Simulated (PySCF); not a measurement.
# OsBr4: ligand-field states, part 3 of 3

PySCF 2.14.0. Atoms count from 0.

## 8. Ligand-field states: state-averaged CASSCF (angle to the S4 axis at 80°)

What the job is given:

```
{"job": {"kind": "lf", "basis": {"metal": "x2c-TZVPall", "ligand": "x2c-SVPall"}, "nevpt": true, "reuse": true}, "charge": 0, "metal": "Os", "open_shell": "d4"}
Os     0.000000     0.000000     0.000000
Br     1.650383     1.650383     0.411546
Br    -1.650383    -1.650383     0.411546
Br    -1.650383     1.650383    -0.411546
Br     1.650383    -1.650383    -0.411546
```

Method: state-averaged CASSCF of the metal d shell, SC-NEVPT2 on the averaged canonical orbitals, state-interaction spin-orbit coupling.

The log of the run:

```text
basis functions 209, electrons 216, active (4e, 5o)
start from the orbitals of the previous structure
stage 1: DIIS on the effective Fock matrix, level shift 0.30
cycle   1  E = -27664.2807462049  dE = -2.766e+04  max|g| = 1.275e+02
cycle   2  E = -27667.5627743706  dE = -3.282e+00  max|g| = 5.373e-01
cycle   3  E = -27668.1431364223  dE = -5.804e-01  max|g| = 3.814e-01
cycle   4  E = -27667.7375643022  dE =  4.056e-01  max|g| = 3.364e-01
cycle   5  E = -27668.0883022391  dE = -3.507e-01  max|g| = 4.709e-01
cycle   6  E = -27668.2716372976  dE = -1.833e-01  max|g| = 2.074e-01
cycle   7  E = -27668.2966938950  dE = -2.506e-02  max|g| = 1.890e-01
cycle   8  E = -27668.3064179349  dE = -9.724e-03  max|g| = 1.523e-01
cycle   9  E = -27668.3123309428  dE = -5.913e-03  max|g| = 1.095e-01
cycle  10  E = -27668.3152505743  dE = -2.920e-03  max|g| = 7.733e-02
cycle  11  E = -27668.3167736152  dE = -1.523e-03  max|g| = 5.644e-02
cycle  12  E = -27668.3177201338  dE = -9.465e-04  max|g| = 3.652e-02
cycle  13  E = -27668.3182102087  dE = -4.901e-04  max|g| = 2.243e-02
cycle  14  E = -27668.3184017072  dE = -1.915e-04  max|g| = 1.319e-02
cycle  15  E = -27668.3184751901  dE = -7.348e-05  max|g| = 5.973e-03
cycle  16  E = -27668.3185030165  dE = -2.783e-05  max|g| = 2.805e-03
cycle  17  E = -27668.3185136762  dE = -1.066e-05  max|g| = 2.244e-03
cycle  18  E = -27668.3185183978  dE = -4.722e-06  max|g| = 1.852e-03
cycle  19  E = -27668.3185203804  dE = -1.983e-06  max|g| = 1.725e-03
cycle  20  E = -27668.3185205501  dE = -1.698e-07  max|g| = 1.780e-03
cycle  21  E = -27668.3185208969  dE = -3.467e-07  max|g| = 1.738e-03
cycle  22  E = -27668.3185209710  dE = -7.409e-08  max|g| = 1.731e-03
cycle  23  E = -27668.3185211495  dE = -1.786e-07  max|g| = 1.692e-03
cycle  24  E = -27668.3185211777  dE = -2.819e-08  max|g| = 1.694e-03
cycle  25  E = -27668.3185210996  dE =  7.817e-08  max|g| = 1.724e-03
cycle  26  E = -27668.3185231837  dE = -2.084e-06  max|g| = 1.214e-03
stage 2: quasi-Newton rotations from the point of smallest gradient
cycle  28  E = -27668.3185241323  dE = -9.486e-07  max|g| = 9.122e-04
cycle  29  E = -27668.3185254797  dE = -1.347e-06  max|g| = 2.974e-04
cycle  30  E = -27668.3185255757  dE = -9.596e-08  max|g| = 7.846e-05
cycle  31  E = -27668.3185255915  dE = -1.575e-08  max|g| = 2.827e-05
cycle  32  E = -27668.3185255945  dE = -3.005e-09  max|g| = 1.950e-05
cycle  33  E = -27668.3185255950  dE = -5.457e-10  max|g| = 5.706e-06
converged average energy = -27668.3185255950

 mult deg   label        CASSCF/cm-1   NEVPT2/cm-1
   5   1   5B2                 0.0           0.0
   3   2   3E              11608.8        2946.2
   1   1   1A1             14663.2        4781.4
   1   2   1E              16677.6        9326.5
   3   1   3A2             13732.1       10681.6
   3   2   3E              13559.2       10820.5
   3   1   3A1             12674.2       10987.9
   3   1   3B2             13022.4       11389.7
   3   1   3A2             18910.6       11933.2
   3   1   3B2             13693.6       11939.0
   1   1   1A1             17012.7       13439.6
   1   1   1B1             20759.4       14553.1
   1   1   1B2             17993.0       15456.3
   1   2   1E              21810.3       17075.9
   3   1   3B1             20824.9       17117.9
   1   1   1A2             21533.6       17979.2
   1   1   1B2             27946.1       18462.0
   3   2   3E              19521.5       18615.2
   1   1   1B1             25271.9       22913.7
   1   2   1E              24558.7       23461.5
   3   2   3E              24299.8       24426.9
   1   1   1A1             32094.7       26048.7
   3   1   3A2             26542.5       27139.2
   1   1   1A1             26451.2       27154.8
   1   2   1E              33059.5       30579.1
   3   1   3A2             38411.4       31459.0
   1   1   1B1             36286.0       32127.7
   5   2   5E              32763.2       32397.9
   5   1   5B1             31177.9       32896.7
   1   1   1A2             41774.3       34102.5
   1   1   1B2             35081.0       34201.8
   3   2   3E              40512.8       35680.1
   1   2   1E              45703.6       40169.7
   3   2   3E              42312.8       40257.3
   1   1   1A1             45356.0       40524.6
   3   1   3B1             43120.4       41584.4
   3   1   3A2             43512.3       41940.2
   3   2   3E              45229.5       42618.0
   3   1   3B2             45702.9       42709.3
   3   1   3B1             44221.4       43726.5
   3   2   3E              47390.2       43892.2
   3   1   3A1             45912.2       44397.6
   1   2   1E              50765.5       46487.1
   1   1   1A2             49264.7       46838.2
   1   2   1E              52191.9       47166.0
   5   1   5A1             43068.6       47414.3
   1   1   1B2             52312.5       47544.6
   1   1   1B1             50259.5       47859.6
   1   1   1A1             52995.0       48553.6
   3   1   3B2             51828.1       50924.7
   3   1   3A1             52956.5       54803.2
   3   2   3E              54291.0       55245.4
   1   1   1B2             56281.1       55456.1
   3   1   3B2             60140.1       55539.6
   3   1   3A1             56867.2       57238.6
   3   1   3B1             59056.7       58681.7
   1   1   1B2             65185.9       58789.3
   1   2   1E              60228.8       59670.1
   1   1   1B1             62654.5       61507.7
   1   1   1A1             63996.5       61616.1

spin-orbit levels / cm-1
      0.00  x1  5B2 0.50 3E 0.22 1A1 0.13
   1435.78  x1  5B2 0.80 3E 0.14 3E 0.04
   1923.51  x2  5B2 0.73 3E 0.21
   1971.76  x1  5B2 0.64 3E 0.30
   4523.67  x1  3E 0.88 1B1 0.06 3B2 0.03
   5358.69  x1  5B2 0.41 1A1 0.39 3E 0.14
   5874.11  x1  3E 0.63 5B2 0.33
   6661.45  x2  3E 0.66 5B2 0.22 3A2 0.03
   8337.40  x1  3E 0.80 5B2 0.12 3A1 0.04
   8751.95  x1  3E 0.48 3E 0.24 1A1 0.17
  10073.33  x2  1E 0.41 3A2 0.23 3B2 0.15
  12572.68  x1  3E 0.62 1B1 0.20 3E 0.06
  13200.67  x2  3A1 0.35 3E 0.24 3B2 0.23
  13487.99  x1  3A1 0.45 3E 0.42 3E 0.06
  13637.60  x1  3A2 0.29 3A2 0.23 3E 0.18
  13718.12  x1  3E 0.87 3B1 0.06
  13984.21  x1  3A2 0.40 3E 0.32 1A1 0.12
  13998.17  x2  3E 0.53 1E 0.14 3A1 0.11
  14174.90  x1  3B2 0.79 3E 0.11 3E 0.05
  14516.82  x1  3E 0.54 3A1 0.42
  14657.83  x2  3A2 0.35 3A2 0.25 3A1 0.12
  14683.05  x2  3A2 0.37 3B2 0.13 3B2 0.13
  14771.25  x1  3A2 0.42 3A2 0.19 3E 0.16
  15076.05  x2  3B2 0.44 3A2 0.21 3A1 0.19
  15669.49  x1  3B2 0.99
  15702.52  x2  3B2 0.46 1E 0.33 1E 0.06
  16397.96  x1  1A1 0.65 3A2 0.09 3A2 0.08
  18694.15  x1  1B2 0.73 3B1 0.12 3E 0.09
  19404.09  x1  1B1 0.45 3E 0.22 3E 0.19
  19433.54  x1  3E 0.39 1B2 0.39 1B2 0.17
```

It took 1.8 min on 1 thread of Intel Xeon Platinum 8259CL at 2.50GHz, shared host; peak memory 0.68 GiB.

Warnings kept with the result: an active orbital is not mainly the metal shell; spin Hamiltonian not valid, low-lying orbital states.

An active orbital is only 53 % metal, under the run's own bar for a metal shell, so levels, ζ, ground spin and magnetism of this run may not be those of the metal's shell and are not read here.

## 9. Ligand-field states: state-averaged CASSCF (angle to the S4 axis at 90°)

What the job is given:

```
{"job": {"kind": "lf", "basis": {"metal": "x2c-TZVPall", "ligand": "x2c-SVPall"}, "nevpt": true, "reuse": true}, "charge": 0, "metal": "Os", "open_shell": "d4"}
Os     0.000000     0.000000     0.000000
Br     1.675843     1.675843     0.000000
Br    -1.675843    -1.675843     0.000000
Br    -1.675843     1.675843     0.000000
Br     1.675843    -1.675843     0.000000
```

With the program's defaults for keys left out, this is: state-averaged CASSCF of the metal d shell, SC-NEVPT2 on the averaged canonical orbitals, state-interaction spin-orbit coupling.

The log of the run:

```text
basis functions 209, electrons 216, active (4e, 5o)
start from the orbitals of the previous structure
stage 1: DIIS on the effective Fock matrix, level shift 0.30
cycle   1  E = -27662.4181964536  dE = -2.766e+04  max|g| = 1.674e+02
cycle   2  E = -27667.3628243474  dE = -4.945e+00  max|g| = 7.888e-01
cycle   3  E = -27668.0488119256  dE = -6.860e-01  max|g| = 4.375e-01
cycle   4  E = -27667.6489720291  dE =  3.998e-01  max|g| = 3.578e-01
cycle   5  E = -27667.8990766091  dE = -2.501e-01  max|g| = 4.929e-01
cycle   6  E = -27668.2349858004  dE = -3.359e-01  max|g| = 2.397e-01
cycle   7  E = -27668.2719792622  dE = -3.699e-02  max|g| = 1.642e-01
cycle   8  E = -27668.2840081204  dE = -1.203e-02  max|g| = 9.423e-02
cycle   9  E = -27668.2881818579  dE = -4.174e-03  max|g| = 4.761e-02
cycle  10  E = -27668.2896217371  dE = -1.440e-03  max|g| = 2.463e-02
...
cycle  31  E = -27668.2907863228  dE =  3.738e-08  max|g| = 4.291e-04
cycle  32  E = -27668.2907861012  dE =  2.216e-07  max|g| = 4.742e-04
cycle  33  E = -27668.2907853917  dE =  7.095e-07  max|g| = 7.723e-04
cycle  34  E = -27668.2907832566  dE =  2.135e-06  max|g| = 1.231e-03
stage 2: quasi-Newton rotations from the point of smallest gradient
cycle  36  E = -27668.2907868583  dE = -5.355e-07  max|g| = 4.735e-04
cycle  37  E = -27668.2907873008  dE = -4.425e-07  max|g| = 2.338e-04
cycle  38  E = -27668.2907873873  dE = -8.649e-08  max|g| = 5.759e-05
cycle  39  E = -27668.2907874010  dE = -1.375e-08  max|g| = 1.907e-05
cycle  40  E = -27668.2907874042  dE = -3.201e-09  max|g| = 1.730e-05
cycle  41  E = -27668.2907874047  dE = -4.802e-10  max|g| = 3.471e-06
converged average energy = -27668.2907874047

 mult deg   label        CASSCF/cm-1   NEVPT2/cm-1
   5   1   5B1g                0.0           0.0
   3   2   3Eg             13551.3        4406.6
   1   1   1A1g            18988.9        4599.5
   3   2   3Eg             14343.5        8406.9
   3   1   3A2g            19409.2        9587.4
   1   2   1Eg             18601.5        9878.6
   3   1   3A2g            14511.9        9993.8
   3   1   3A1g            12760.1       11328.1
   3   1   3B1g            12824.2       11413.0
   3   1   3B1g            13533.9       12278.5
   1   1   1B2g            21476.8       12470.3
   1   1   1A1g            16558.5       12519.5
   1   1   1B1g            28636.8       15359.5
   1   1   1B1g            18268.3       15555.8
   1   2   1Eg             21517.9       15900.9
   3   1   3B2g            21700.0       17616.5
   3   2   3Eg             19786.0       17975.7
   1   1   1A2g            22109.9       18168.6
   1   1   1B2g            27120.0       23765.5
   1   2   1Eg             25959.6       23952.0
   1   1   1A1g            34145.1       25037.9
   3   2   3Eg             25539.0       27444.3
   1   1   1A1g            26239.3       27610.7
   1   2   1Eg             33914.2       32493.7
   3   1   3A2g            29534.7       32754.3
   3   1   3A2g            44561.7       35905.9
   1   1   1B2g            38594.0       36492.9
   1   1   1A2g            48340.1       36795.3
   5   1   5B2g            34892.5       36912.0
   3   2   3Eg             45724.5       37474.0
   5   2   5Eg             38861.0       37990.6
   1   1   1B1g            38877.6       40146.5
   1   2   1Eg             50780.1       42063.9
   3   1   3A2g            47764.5       43831.4
   1   1   1A1g            48542.5       45001.4
   3   1   3B2g            45871.4       45016.6
   3   2   3Eg             47997.2       45574.5
   3   1   3B2g            47676.7       47827.1
   3   2   3Eg             50731.6       48079.4
   3   1   3A1g            50287.9       48525.1
   3   1   3B1g            52115.1       48965.5
   3   2   3Eg             52832.9       49049.7
   1   1   1A2g            52511.9       50042.7
   1   1   1B2g            53485.2       51805.1
   1   2   1Eg             56181.0       51895.1
   1   2   1Eg             57027.0       51971.1
   1   1   1A1g            56690.4       52083.8
   1   1   1B1g            57891.2       53117.1
   3   1   3B1g            58976.0       57384.8
   5   1   5A1g            51039.1       57851.5
   1   1   1B1g            63427.3       62245.3
   3   2   3Eg             60362.3       63225.8
   3   1   3B1g            66691.5       63982.5
   3   1   3A1g            60505.3       64799.1
   1   1   1B1g            71090.7       66525.8
   3   1   3A1g            64100.4       66849.1
   1   2   1Eg             65952.4       67258.2
   3   1   3B2g            67262.7       69089.3
   1   1   1A1g            70567.2       70783.0
   1   1   1B2g            70801.2       71943.6

spin-orbit levels / cm-1
      0.00  x1  5B1g 0.67 3Eg 0.12 3Eg 0.08
    951.75  x1  5B1g 0.85 3Eg 0.08 3Eg 0.04
   1299.04  x1  5B1g 0.70 3Eg 0.22 3B2g 0.03
   1300.86  x2  5B1g 0.78 3Eg 0.14
   5585.64  x1  1A1g 0.63 3Eg 0.24 3Eg 0.05
   5622.82  x1  3Eg 0.65 5B1g 0.27 1B1g 0.05
   5762.90  x1  3Eg 0.68 3Eg 0.16 1B2g 0.09
   6355.51  x2  3Eg 0.62 5B1g 0.17 3A2g 0.11
   6604.97  x1  3Eg 0.55 5B1g 0.21 3A2g 0.17
   7492.06  x1  3Eg 0.45 3Eg 0.30 1B2g 0.18
   8724.80  x1  3Eg 0.85 5B1g 0.05 3Eg 0.03
   9804.58  x2  3A2g 0.34 1Eg 0.19 3B1g 0.09
  10654.94  x1  1A1g 0.24 3Eg 0.23 1A1g 0.19
  10863.89  x1  3Eg 0.97
  11169.94  x2  3Eg 0.79 1Eg 0.12 3B1g 0.04
  11737.87  x1  3Eg 0.83 3A1g 0.13
  12329.72  x2  3A2g 0.56 3B1g 0.11 3Eg 0.10
  12516.71  x1  3A2g 0.46 3Eg 0.19 3Eg 0.16
  12868.18  x2  3A2g 0.32 3A1g 0.20 3B1g 0.18
  13180.86  x1  3A2g 0.80 1A1g 0.05 3Eg 0.05
  13683.94  x1  3A1g 0.74 3Eg 0.10 3Eg 0.06
  13813.74  x1  3B1g 0.81 3Eg 0.12 3Eg 0.03
  13885.56  x2  3A1g 0.26 1Eg 0.17 3A2g 0.16
  14364.79  x2  3B1g 0.38 1Eg 0.25 3A1g 0.14
  14501.72  x1  1A1g 0.45 3A2g 0.19 3Eg 0.18
  14555.55  x2  3B1g 0.42 3A1g 0.20 3B1g 0.17
  15294.14  x1  3B1g 0.98
  17348.30  x1  1B1g 0.55 3Eg 0.31 3B2g 0.08
  18111.11  x1  1B1g 0.85 3B2g 0.09
  18197.93  x1  1B2g 0.58 3Eg 0.22 3Eg 0.11
```

It took 2.3 min on 1 thread of Intel Xeon Platinum 8259CL at 2.50GHz, shared host; peak memory 0.69 GiB.

Warnings kept with the result: an active orbital is not mainly the metal shell.

An active orbital is only 55 % metal, under the run's own bar for a metal shell, so levels, ζ, ground spin and magnetism of this run may not be those of the metal's shell and are not read here.

## 10. Ligand field across the series

From the NEVPT2 states (cm⁻¹; the spread is that of the fitted one-electron ligand-field levels):

```tsv
step	setting	ground state	next state	orbital spread	Racah B	ζ	μ(eff), 300 K
2	as given	1A1	3T1 at 7114	9796	371	2293	0.62
3	angle to the S4 axis at 45	1A1	3A2 at 816	14124	365	2295	0.76
4	angle to the S4 axis at 50	1A1	3A2 at 4050	11758	376	2294	0.66
5	angle to the S4 axis at 60	1A1	5B2 at 4172	14039	378	2297	0.68
```

## 11. Results

This closing draws on all 3 parts.

| quantity | value |
| --- | --- |
| spin-orbit constant ζ (step 2, state-averaged CASSCF) | 2293 cm⁻¹ |
| ground multiplicity, μ(eff) at 300 K (step 2, 4 donors at 2.37 Å) | 1, 0.62 μB |
| ground multiplicity, μ(eff) at 300 K (step 3, 4 donors at 2.37 Å) | 1, 0.76 μB |
| ground multiplicity, μ(eff) at 300 K (step 4, 4 donors at 2.37 Å) | 1, 0.66 μB |
| ground multiplicity, μ(eff) at 300 K (step 5, 4 donors at 2.37 Å) | 1, 0.68 μB |

What this shows: In step 2 ζ is 55 % of the free ion's 4168 cm⁻¹: an effective value, diluted by mixing with the ligands. In step 2, χT goes from 0.00 at 2 K to 0.05 cm³ K/mol at 300 K: the ground level is non-magnetic, and only a small temperature-independent term remains. In step 3 the ground spin is not settled: NEVPT2 puts multiplicity 1 lowest, 816 cm⁻¹ below multiplicity 3, and CASSCF favours 3. In step 5 the ground spin is not settled: NEVPT2 puts multiplicity 1 lowest, 4172 cm⁻¹ below multiplicity 5, and CASSCF favours 5. Steps 6, 7, 8, 9 are set aside: its active space failed the test for the metal's shell. The spread of the ligand-field levels runs from 9796 cm⁻¹ (as given) to 14124 cm⁻¹ (angle to the S4 axis at 45); μ(eff) at 300 K: 0.62 to 0.76 μB. The bonding is strongly covalent, and an active space of the metal's shell alone is small for it, so these values are rough.
